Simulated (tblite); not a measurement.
# ZrNH2Cl2F (SMILES [NH2][Zr]([F])([Cl])[Cl]): levels of theory compared

We compute a comparison of 3 runs (GFN1-xTB, IPEA1-xTB, GFN2-xTB) of ZrNH2Cl2F. 

The calculation is run with tblite 0.8.0.

7 further runs of the same task are left out: 7 set aside as unsound or not needed.

### Step 1. The system as given

The species is ZrNH2Cl2F (7 atoms), meant as a singlet with charge 0. As SMILES, `[NH2][Zr]([F])([Cl])[Cl]`. One bond was lengthened or shortened from a relaxed shape.

Bond lengths: N1–Zr2 1.998 Å, Zr2–F3 2.455 Å, Zr2–Cl4 2.350 Å, Zr2–Cl5 2.350 Å, N1–H6 1.012 Å, N1–H7 1.012 Å. Angles: N1–Zr2–F3 106.2°, N1–Zr2–Cl4 108.6°, N1–Zr2–Cl5 108.6°, F3–Zr2–Cl4 112.3°, F3–Zr2–Cl5 112.3°, Cl4–Zr2–Cl5 108.6°, Zr2–N1–H6 125.7°, Zr2–N1–H7 125.1°, H6–N1–H7 109.2°.

### Step 2. Energy and forces at GFN1-xTB (run 1)

geom.xyz

```xyz
7

N      0.314629     1.457070     0.156930
Zr     0.489829    -0.532530     0.187730
F     -1.625400    -1.420300    -0.687300
Cl     0.898029    -1.213930     2.399130
Cl     2.331329    -1.142530    -1.138170
H      1.020729     2.117070     0.456530
H     -0.500271     1.964370    -0.163370
```

job.py

```python
# GFN1-xTB energy and gradient with ASE
import json
import numpy as np
from ase.io import read
from tblite.ase import TBLite
from ase.units import Hartree
from ase.units import Debye

molecule = read("geom.xyz")
start = molecule.get_positions()

molecule.calc = TBLite(method="GFN1-xTB", accuracy=0.1)
print(f"Energy: {molecule.get_potential_energy() / Hartree:.6f} Eh")
print(f"Dipole: {np.linalg.norm(molecule.get_dipole_moment()) / Debye:.4f} D")
for a, q in zip(molecule, molecule.get_charges()):
    print(f"{a.symbol}{a.index + 1} {q:+.4f}")
print("Forces (eV/angstrom):")
for a, F in zip(molecule, molecule.get_forces()):
    print(f"{a.symbol:<2} {F[0]:11.6f} {F[1]:11.6f} {F[2]:11.6f}")
json.dump(dict(energy=molecule.get_potential_energy(), forces=molecule.get_forces().tolist(), dipole=molecule.get_dipole_moment().tolist(), charges=molecule.get_charges().tolist(),
               symbols=molecule.get_chemical_symbols(), start=start.tolist(), final=molecule.positions.tolist()), open("results.json", "w"))
```

The run is started by

```
python job.py
```

The log of the run:

```text
------------------------------------------------------------
  cycle        total energy    energy error   density error
------------------------------------------------------------
      1     -19.08403796054  -1.9151606E+01   8.6160717E-01
      2     -19.44295992114  -3.5892196E-01   3.9344847E-01
      3     -18.23632584640   1.2066341E+00   8.2169058E-01
      4     -19.16083181495  -9.2450597E-01   4.5284283E-01
      5     -19.32789407542  -1.6706226E-01   3.3552069E-01
      6     -18.78396941575   5.4392466E-01   4.8450152E-01
      7     -17.31530439943   1.4686650E+00   7.9552616E-01
      8     -19.47276174788  -2.1574573E+00   7.5478027E-02
      9     -19.46757235352   5.1893944E-03   9.7782865E-02
     10     -19.46720595364   3.6639987E-04   9.9497953E-02
     11     -19.47378065251  -6.5746989E-03   8.0215563E-02
     12     -19.47964451192  -5.8638594E-03   5.8088586E-02
     13     -19.48281955171  -3.1750398E-03   4.1270882E-02
     14     -19.48485732886  -2.0377771E-03   2.4488400E-02
     15     -19.48568164681  -8.2431795E-04   1.1885599E-02
     16     -19.48587915472  -1.9750791E-04   5.4335178E-03
     17     -19.48591859836  -3.9443641E-05   2.6531440E-03
     18     -19.48592764743  -9.0490685E-06   1.3674512E-03
     19     -19.48593034865  -2.7012202E-06   5.7283138E-04
     20     -19.48593090758  -5.5892917E-07   1.0277070E-04
     21     -19.48593092646  -1.8875305E-08   8.3416726E-06
     22     -19.48593092656  -1.0853896E-10   6.4785742E-07
------------------------------------------------------------

 total:                                   0.011 sec
Energy: -19.485931 Eh
Dipole: 5.0864 D
N1 -0.6308
Zr2 +1.3537
F3 -0.5119
Cl4 -0.3537
Cl5 -0.3537
H6 +0.2436
H7 +0.2528
Forces (eV/angstrom):
N     0.120876   -1.287113    0.022968
Zr   -1.912559   -0.779284   -0.790661
F     2.733329    1.167422    1.131121
Cl   -0.179533    0.209369   -0.762490
Cl   -0.662455    0.185322    0.429280
H     0.082319    0.276468    0.038985
H    -0.181979    0.227816   -0.069204
```

Run time: 0.94 s. Hardware: 1 thread of Intel Xeon at 2.70GHz, shared host.

### Step 3. Energy and forces at IPEA1-xTB (run 2)

script.py

```python
# IPEA1-xTB energy and gradient with ASE
import json
import numpy as np
from ase import Atom, Atoms
from tblite.ase import TBLite
from ase.units import Debye

atoms = Atoms([
    Atom("N", (0.314629, 1.457070, 0.156930)),
    Atom("Zr", (0.489829, -0.532530, 0.187730)),
    Atom("F", (-1.625400, -1.420300, -0.687300)),
    Atom("Cl", (0.898029, -1.213930, 2.399130)),
    Atom("Cl", (2.331329, -1.142530, -1.138170)),
    Atom("H", (1.020729, 2.117070, 0.456530)),
    Atom("H", (-0.500271, 1.964370, -0.163370)),
])
start = atoms.get_positions()

atoms.calc = TBLite(
    method="IPEA1-xTB",
    multiplicity=1,
    accuracy=0.1,
    spin_polarization=1.0,
    verbosity=0,
)
print(f"Potential energy: {atoms.get_potential_energy():.6f} eV")
print(f"Dipole: {np.linalg.norm(atoms.get_dipole_moment()) / Debye:.4f} D")
for a, q in zip(atoms, atoms.get_charges()):
    print(f"{a.symbol}{a.index + 1} {q:+.4f}")
print("Forces (eV/angstrom):")
for a, F in zip(atoms, atoms.get_forces()):
    print(f"{a.symbol:<2} {F[0]:11.6f} {F[1]:11.6f} {F[2]:11.6f}")
json.dump(dict(energy=atoms.get_potential_energy(), forces=atoms.get_forces().tolist(), dipole=atoms.get_dipole_moment().tolist(), charges=atoms.get_charges().tolist(),
               symbols=atoms.get_chemical_symbols(), start=start.tolist(), final=atoms.positions.tolist()), open("results.json", "w"))
```

The run is started by

```
python script.py
```

The log of the run:

```text
Potential energy: -564.649931 eV
Dipole: 5.6160 D
N1 -0.3800
Zr2 +0.8861
F3 -0.4525
Cl4 -0.2333
Cl5 -0.2333
H6 +0.2084
H7 +0.2046
Forces (eV/angstrom):
N     0.143521   -2.076043    0.016160
Zr   -1.712994   -2.059043   -0.735534
F     3.494269    1.492800    1.446016
Cl   -0.359686    0.355661   -1.474780
Cl   -1.289499    0.309322    0.819906
H     0.548568    1.083197    0.244399
H    -0.824179    0.894106   -0.316167
```

It took 0.23 s on 1 thread of Intel Xeon at 2.70GHz, shared host.

### Step 4. Energy and forces at GFN2-xTB (run 3)

calc.py

```python
import json
import numpy as np
from tblite.interface import Calculator

symbols = ["N", "Zr", "F", "Cl", "Cl", "H", "H"]
numbers = np.array([7, 40, 9, 17, 17, 1, 1])
positions = np.array([  # bohr
    [0.594563, 2.753463, 0.296555],
    [0.925643, -1.006336, 0.354758],
    [-3.071561, -2.683978, -1.298809],
    [1.697029, -2.293995, 4.533699],
    [4.405573, -2.159069, -2.150830],
    [1.928898, 4.000682, 0.862717],
    [-0.945375, 3.712121, -0.308725],
])

calc = Calculator("GFN2-xTB", numbers, positions, charge=0, uhf=0)
calc.set("accuracy", 0.1)
res = calc.singlepoint()

print(f"total energy: {res.get('energy'):.8f} Eh")
eps = np.atleast_2d(res.get("orbital-energies")) * 27.211386
occ = np.atleast_2d(res.get("orbital-occupations"))
filled = occ.sum(axis=0) if eps.shape[0] == 1 else occ[0]
homo = np.nonzero(filled > 0.5)[0].max()
print(f"HOMO {eps[0, homo]:.4f} eV")
if homo + 1 < eps.shape[1]:
    print(f"LUMO {eps[0, homo + 1]:.4f} eV, gap {eps[0, homo + 1] - eps[0, homo]:.4f} eV")
mu = res.get("dipole") * 2.541746
print(f"|mu|: {np.linalg.norm(mu):.4f} D, components " + " ".join(f"{c:.4f}" for c in mu))
q = res.get("charges")
g = res.get("gradient")
print("atom     charge      dE/dx        dE/dy        dE/dz   (Eh/bohr)")
for i, s in enumerate(symbols):
    print(f"{s:<2}{i + 1:<3} {q[i]:9.4f} {g[i, 0]:12.7f} {g[i, 1]:12.7f} {g[i, 2]:12.7f}")
print(f"gradient norm {np.linalg.norm(g):.6f} Eh/bohr")
out = {k: np.asarray(res.get(k)).tolist() for k in ("energy", "gradient", "charges", "dipole", "orbital-energies", "orbital-occupations")}
out.update(symbols=symbols, positions=(positions * 0.529177210903).tolist())
json.dump(out, open("results.json", "w"))
```

The run is started by

```
python calc.py
```

The log of the run:

```text
------------------------------------------------------------
  cycle        total energy    energy error   density error
------------------------------------------------------------
      1     -19.30364634754  -1.9365741E+01   3.3149175E-01
      2     -19.56669952749  -2.6305318E-01   1.6771248E-01
      3     -19.57103030473  -4.3307772E-03   9.1824513E-02
      4     -19.57191735048  -8.8704575E-04   6.0778706E-02
      5     -19.57084387024   1.0734802E-03   2.2148100E-02
      6     -19.57201716472  -1.1732945E-03   3.6567227E-03
      7     -19.57204445360  -2.7288876E-05   2.9188557E-03
      8     -19.57205631122  -1.1857624E-05   1.2235007E-03
      9     -19.57205772239  -1.4111693E-06   6.7866304E-04
     10     -19.57205784503  -1.2264238E-07   4.3187187E-04
     11     -19.57205802628  -1.8124667E-07   1.1221265E-04
     12     -19.57205803750  -1.1217899E-08   3.6780428E-05
     13     -19.57205803913  -1.6340813E-09   1.5656346E-05
     14     -19.57205803915  -1.6608936E-11   7.4298326E-06
     15     -19.57205803928  -1.3125856E-10   1.7803962E-06
------------------------------------------------------------

 total:                                   0.011 sec
total energy: -19.57205804 Eh
HOMO -11.5497 eV
LUMO -9.1254 eV, gap 2.4243 eV
|mu|: 4.2298 D, components 1.2836 3.9854 0.6003
atom     charge      dE/dx        dE/dy        dE/dz   (Eh/bohr)
N 1     -0.5004   -0.0018392    0.0152445   -0.0004382
Zr2      1.2296    0.0326333    0.0193998    0.0136150
F 3     -0.4996   -0.0478090   -0.0179928   -0.0197356
Cl4     -0.3232    0.0025065   -0.0022169    0.0155947
Cl5     -0.3232    0.0126836   -0.0017105   -0.0095198
H 6      0.2054   -0.0063321   -0.0072341   -0.0027136
H 7      0.2113    0.0081568   -0.0054901    0.0031974
gradient norm 0.074680 Eh/bohr
```

Wall time 0.25 s (1 thread of Intel Xeon at 2.70GHz, shared host).

### Step 5. All runs side by side

```
run      level  spin polarization  energy (Eh)  dipole moment (D)  largest force (eV/Å)  wall time
  1   GFN1-xTB                  –   -19.485931               5.09                 3.180     0.94 s
  2  IPEA1-xTB                  1   -20.750502               5.62                 4.066     0.23 s
  3   GFN2-xTB                  –   -19.572058               4.23                 2.816     0.25 s
```

### Step 6. Summary of results

| quantity | value |
| --- | --- |
| run 3: total energy | -19.57206 Eh |
| run 3: dipole moment | 4.23 D |
| run 3: HOMO energy | -11.55 eV |
| run 3: LUMO energy | -9.13 eV |
| run 3: HOMO–LUMO gap | 2.42 eV |
| run 3: largest force on an atom | 2.816 eV/Å |

The dipole moment (its size) runs from 4.23 D (GFN2-xTB) to 5.62 D (IPEA1-xTB). Force-field and semi-empirical energies have zeros of their own, so their totals don't compare. All runs together took 1.4 s, the longest 0.94 s.
